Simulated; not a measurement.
**Pu⁸³⁺ in [He] 2s1 2p6 3s1 4f1: an all-electron calculation**

One table from this session's results is given with a row withheld; the runs are named, their logs left out.

Program: a radial shooting solver on a logarithmic mesh, Libxc functionals. Level of theory: non-relativistic Kohn-Sham, r2SCAN, spin-polarised, spherical densities, point nucleus; open shells are filled with parallel spins first. These are calculated values, not measurements, unless marked.

**The atom as given**

- element: plutonium (Z = 94)
- charge: +83
- electrons: 11
- configuration: [He] 2s1 2p6 3s1 4f1

Outer shells as boxes (Hund's rule):

Pu⁸³⁺
```
[He] core
2s [↑ ]
2p [↑↓][↑↓][↑↓]
3s [↑ ]
4f [↑ ][  ][  ][  ][  ][  ][  ]
```

Set-up of the first run:

Settings of this run:

```text
Z 94
configuration [He] 2s1 2p6 3s1 4f1 3p0 4s0
relativity non-relativistic
functional r2scan,r2scan
spin polarised
nucleus point
```

One table of the session follows, with a row left open; its other results are not shown here.

It belongs to the step «Shells». Radial moments (bohr):

```
  level      <r>  outermost maximum (interpolated)  90 % within  nodes
  1s up  0.01607                            0.0107       0.0285      0
1s down  0.01607                            0.0107       0.0285      0
  2s up  0.06603                            0.0572        0.101      1
2s down  0.06604                            0.0572        0.101      1
  2p up        ?                                 ?            ?      ?
2p down  0.05559                            0.0442       0.0892      0
  3s up   0.1525                             0.147        0.220      2
3s down   0.1527                             0.147        0.220      2
  3p up   0.1430                             0.136        0.210      1
3p down   0.1429                             0.136        0.211      1
  4s up   0.2750                             0.281        0.385      3
  4f up   0.2126                             0.189        0.307      0
```

**Question.** Estimate the row for 2p up.

The run gave: <r>: 0.05562; outermost maximum (interpolated): 0.0442; 90 % within: 0.0892; nodes: 0. In the column «<r>» it lies between 2p down (0.05559) and 2s up (0.06603).

Timing: the run behind this needed 0.07 s (wall time) on one thread (processor not recorded).
